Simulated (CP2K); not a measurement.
# CH6AlBClNS (SMILES B[C](N)(S)[AlH][Cl]) at GFN1-xTB, part 2 of 2

CP2K 2026.2.

## Step 3: The distorted shape, same level

run.inp

```
&GLOBAL
   PROJECT run
   RUN_TYPE ENERGY_FORCE
   PRINT_LEVEL MEDIUM
&END GLOBAL

&FORCE_EVAL
   METHOD QS
   &DFT
      &QS
         METHOD XTB
         EPS_DEFAULT 1.0E-10
         &XTB
            GFN_TYPE 1
            CHECK_ATOMIC_CHARGES F
         &END XTB
      &END QS
      ! cluster boundary conditions
      &POISSON
         PERIODIC NONE
         POISSON_SOLVER ANALYTIC
      &END POISSON
      ! SCF settings
      &SCF
         SCF_GUESS ATOMIC
         EPS_SCF 1.0E-06
         MAX_SCF 150
         &DIAGONALIZATION
            ALGORITHM STANDARD
         &END DIAGONALIZATION
         &MIXING
            METHOD BROYDEN_MIXING
            ALPHA 0.4
            NBUFFER 8
         &END MIXING
      &END SCF
      &PRINT
         &MOMENTS
            PERIODIC F
            REFERENCE COM
            MAX_MOMENT 1
         &END MOMENTS
         &MO ON
            ENERGIES T
            OCCUPATION_NUMBERS T
            NDIGITS 6
            &EACH
               QS_SCF 0
            &END EACH
            ADD_LAST NUMERIC
         &END MO
         &HIRSHFELD OFF
         &END HIRSHFELD
      &END PRINT
   &END DFT
   &SUBSYS
      &CELL
         ABC 16.6 17.3 15.5
         PERIODIC NONE
      &END CELL
      &COORD
         B      6.701208     8.182246     7.736380
         C      8.259112     7.951379     7.534472
         N      8.435614     6.803305     6.679948
         S      9.166808     7.787235     9.149264
         Al     9.027090     9.582623     6.582922
         Cl     7.770055    11.315477     6.018340
         H      6.003884     8.136288     6.775632
         H      6.409260     9.037585     8.524386
         H      9.500326     6.611617     6.611612
         H      8.052264     5.984523     7.203316
         H      8.310524     6.692079     9.481660
         H     10.596116     9.586088     6.325504
      &END COORD
   &END SUBSYS
   &PRINT
      &FORCES ON
      &END FORCES
   &END PRINT
&END FORCE_EVAL
```

Started as:

```
$ OMP_NUM_THREADS=1 cp2k.psmp -i run.inp > run.out 2>&1
```

Standard output:

```text
CP2K| version string:                                       CP2K version 2026.2
 CP2K| Input file name                                                   run.inp

 GLOBAL| Basis set file name                                           BASIS_SET
 GLOBAL| Potential file name                                           POTENTIAL
 GLOBAL| Coordinate file name                                      __STD_INPUT__
 GLOBAL| Method name                                                        CP2K
 GLOBAL| Project name                                                        run
 GLOBAL| Run type                                                   ENERGY_FORCE
 GLOBAL| FFT library                                                       FFTW3
 GLOBAL| Diagonalization library                                       ScaLAPACK
 GLOBAL| Global print level                                               MEDIUM
 GLOBAL| Total number of message passing processes                             1
 GLOBAL| Number of threads for this process                                    1
 GLOBAL| CPU model name                                                  UNKNOWN

 CELL| Volume [angstrom^3]:                                          4451.290000
 CELL| Vector a [angstrom]:      16.600     0.000     0.000   |a| =    16.600000
 CELL| Vector b [angstrom]:       0.000    17.300     0.000   |b| =    17.300000
 CELL| Vector c [angstrom]:       0.000     0.000    15.500   |c| =    15.500000
 CELL| Angle (b,c), alpha [degree]:                                    90.000000
 CELL| Angle (a,c), beta  [degree]:                                    90.000000
 CELL| Angle (a,b), gamma [degree]:                                    90.000000
 CELL| Numerically orthorhombic:                                             YES
 CELL| Periodicity                                                          NONE

 GENERATE|  Preliminary Number of Bonds generated:                             0
 GENERATE|  Achieved consistency in connectivity generation.

 xTB| Parameter file                                             xTB1_parameters
 xTB| Basis expansion STO-NG                                                   6
 xTB| Basis expansion STO-NG for Hydrogen                                      4
 xTB| Repulsive pair potential accuracy                               0.1000E-09
 xTB| Repulsive enhancement factor                                      0.000000
 xTB| Halogen interaction potential                                            T
 xTB| Halogen interaction potential cutoff radius                         20.000
 xTB| Nonbonded interactions                                                   F
 xTB| vdW potential type:                                              DFTD3(BJ)
 xTB| D3 Dispersion: Parameter                                         dftd3.dat
 xTB| Huckel constants ks kp kd                        1.850     2.250     2.000
 xTB| Huckel constants ksp k2sh                                  2.080     2.850
 xTB| Mataga-Nishimoto exponent                                            2.000
 xTB| Repulsion potential exponent                                         1.500
 xTB| Coordination number scaling kcn(s) kcn(p) kc     0.006    -0.003    -0.005
 xTB| Electronegativity scaling                                           -0.007
 xTB| Halogen potential scaling kxr kx2                          1.300     0.440
 xTB| SCC mixer:                                                       AUTO
 xTB| tblite accuracy:                                                 1.000E+00
 xTB| tblite SCC mixer damping:                                            0.400
 xTB| tblite SCC mixer iterations:                                           250
 xTB| tblite SCC mixer memory:                                               250
 xTB| tblite SCC mixer solver:                                         GVD
 xTB| tblite SCC mixer omega0:                                         1.000E-02
 xTB| tblite SCC mixer min weight:                                     1.000E+00
 xTB| tblite SCC mixer max weight:                                     1.000E+05
 xTB| tblite SCC mixer weight factor:                                  1.000E-02

 vdW POTENTIAL|                                                   Pair Potential
 vdW POTENTIAL|          DFT-D3 (Version 3.1)
 vdW POTENTIAL|          Potential Form: S. Grimme et al, JCP 132: 154104 (2010)
 vdW POTENTIAL|          BJ Damping: S. Grimme et al, JCC 32: 1456 (2011)
 vdW POTENTIAL|          Cutoff Radius [Bohr]:                             15.00
 vdW POTENTIAL|          s6 Scaling Factor:                               1.0000
 vdW POTENTIAL|          a1 Damping Factor:                               0.6300
 vdW POTENTIAL|          s8 Scaling Factor:                               2.4000
 vdW POTENTIAL|          a2 Damping Factor:                               5.0000
 vdW POTENTIAL|          Cutoff for CN calculation:                   0.1000E-05

 ATOMIC KIND INFORMATION

  1. Atomic kind: B                                     Number of atoms:       1

     Orbital Basis Set                                              Boron_STO-6G

       Number of orbital shell sets:                                           2
       Number of orbital shells:                                               2
       Number of primitive Cartesian functions:                               12
       Number of Cartesian basis functions:                                    4
       Number of spherical basis functions:                                    4
       Norm type:                                                              2

[... 160 lines left out ...]
  Step     Update method      Time    Convergence         Total energy    Change
[... 34 lines left out ...]
  *** SCF run converged in    32 steps ***

  Core Hamiltonian energy:                                    -19.31323343966521
  Repulsive potential energy:                                   0.09342367560847
  Electronic energy:                                            0.02303181265217
  DFTB3 3rd order energy:                                       0.00140040343702
  Dispersion energy:                                           -0.00560532563234
  Correction for halogen bonding:                               0.00000000000000

  Total energy:                                               -19.20098287359990

 MULLIKEN POPULATION ANALYSIS

  # Atom   Element   Kind        Atomic population                    Net charge
       1     B          1                 2.826883                      0.173117
       2     C          2                 3.957850                      0.042150
       3     N          3                 5.440071                     -0.440071
[... 8 lines of this table left out ...]
      12     H          7                 1.090744                     -0.090744
 # Total charge                          34.000000                      0.000000

 TB_DIPOLE| Dipole type                                             non-periodic
 TB_DIPOLE| Ref. Point [Bohr]      15.84722471      16.98971504      13.71920714
 TB_DIPOLE| Moment [a.u.]           0.31637205      -1.12158214       0.38333402
 TB_DIPOLE| Moment [Debye]          0.80413746      -2.85077718       0.97433781
 TB_DIPOLE| Derivative [a.u.]       0.00000000       0.00000000       0.00000000

 MO| EIGENVALUES AND OCCUPATION NUMBERS
 MO|
 MO|  Index      Eigenvalue [a.u.]        Eigenvalue [eV]             Occupation
 MO|      1              -0.904309             -24.607504               2.000000
 MO|      2              -0.866781             -23.586313               2.000000
 MO|      3              -0.762331             -20.744077               2.000000
[... 13 lines of this table left out ...]
 MO|     17              -0.407568             -11.090485               2.000000
 MO| Sum:                                                              34.000000
 MO| E(Fermi):           -0.407568 a.u.        -11.090485 eV

 ENERGY| Total FORCE_EVAL ( QS ) energy [hartree]            -19.200982767355825

 FORCES| Atomic forces [hartree/bohr]
 FORCES|   Atom     x               y               z               |f|
 FORCES|      1  3.32908654E-02  3.66505710E-02 -1.38983803E-02   5.14267542E-02
 FORCES|      2 -4.05672415E-02  7.88458030E-04  1.18500003E-02   4.22699096E-02
 FORCES|      3  4.69287888E-02 -2.53222587E-02  6.48218207E-03   5.37172848E-02
[... 9 lines of this table left out ...]
 FORCES| Sum     6.22765728E-16 -2.01227923E-16  1.01589744E-16
 FORCES| Total atomic force                                       6.62306806E-16

 MEMORY| Estimated peak process memory [MiB]                                 153

 -------------------------------------------------------------------------------
 ----                             MULTIGRID INFO                            ----
 -------------------------------------------------------------------------------
 total grid count     :         11342              cutoff [a.u.]            1.00

 -------------------------------------------------------------------------------
 -                                                                             -
 -                                T I M I N G                                  -
 -                                                                             -
 -------------------------------------------------------------------------------
 SUBROUTINE                       CALLS  ASD         SELF TIME        TOTAL TIME
                                MAXIMUM       AVERAGE  MAXIMUM  AVERAGE  MAXIMUM
 CP2K                                 1  1.0    0.005    0.005    0.110    0.110
 qs_init_subsys                       1  2.0    0.003    0.003    0.059    0.059
 qs_dispersion_pairpot_init           1  3.0    0.047    0.047    0.047    0.047
 qs_forces                            1  2.0    0.000    0.000    0.045    0.045
 qs_energies                          1  3.0    0.000    0.000    0.042    0.042
 scf_env_do_scf                       1  4.0    0.000    0.000    0.037    0.037
 scf_env_do_scf_inner_loop           32  5.0    0.001    0.001    0.037    0.037
 qs_scf_new_mos                      32  6.0    0.000    0.000    0.028    0.028
 cp_dbcsr_plus_fm_fm_t               34  7.9    0.000    0.000    0.013    0.013
 calculate_dm_sparse                 33  7.0    0.000    0.000    0.013    0.013
 eigensolver                         33  7.0    0.001    0.001    0.012    0.012
 dbcsr_multiply_generic              34  8.9    0.001    0.001    0.011    0.011
 cp_fm_syevd                         33  8.0    0.009    0.009    0.009    0.009
 qs_ks_update_qs_env                 32  6.0    0.000    0.000    0.006    0.006
 rebuild_ks_matrix                   33  6.9    0.000    0.000    0.006    0.006
 -------------------------------------------------------------------------------

 -------------------------------------------------------------------------------
```

Run time: 0.3 s. Hardware: 1 thread of Arm Neoverse V2, shared host.

## Step 4: What came out

This closing draws on all 2 parts.

At GFN1-xTB:

| quantity | value |
| --- | --- |
| first shape: total energy | -19.20062 Eh |
| first shape: dipole moment (from atomic charges alone) | 3.21 D |
| first shape: HOMO energy | -11.14 eV |
| first shape: dispersion energy | -14.72 kJ/mol |
| first shape: largest force on an atom | 2.569 eV/Å |
| distorted shape: total energy | -19.20098 Eh |
| distorted shape: dipole moment (from atomic charges alone) | 3.12 D |
| distorted shape: HOMO energy | -11.09 eV |
| distorted shape: dispersion energy | -14.72 kJ/mol |
| distorted shape: largest force on an atom | 2.762 eV/Å |
| energy change with the atoms displaced | -0.010 eV |

**Reading.** With the atoms displaced the energy falls by 0.01 eV (0.9 kJ/mol). The first shape isn't relaxed at this level, so the change isn't measured from a minimum. The largest force (first shape) is 2.57 eV/Å: the shape isn't a stationary point for this species at this level. The dipole (first shape) comes from point charges on the atoms alone, without atomic dipoles, so it is partial. The dipole (distorted shape) comes from point charges on the atoms alone, without atomic dipoles, so it is partial.
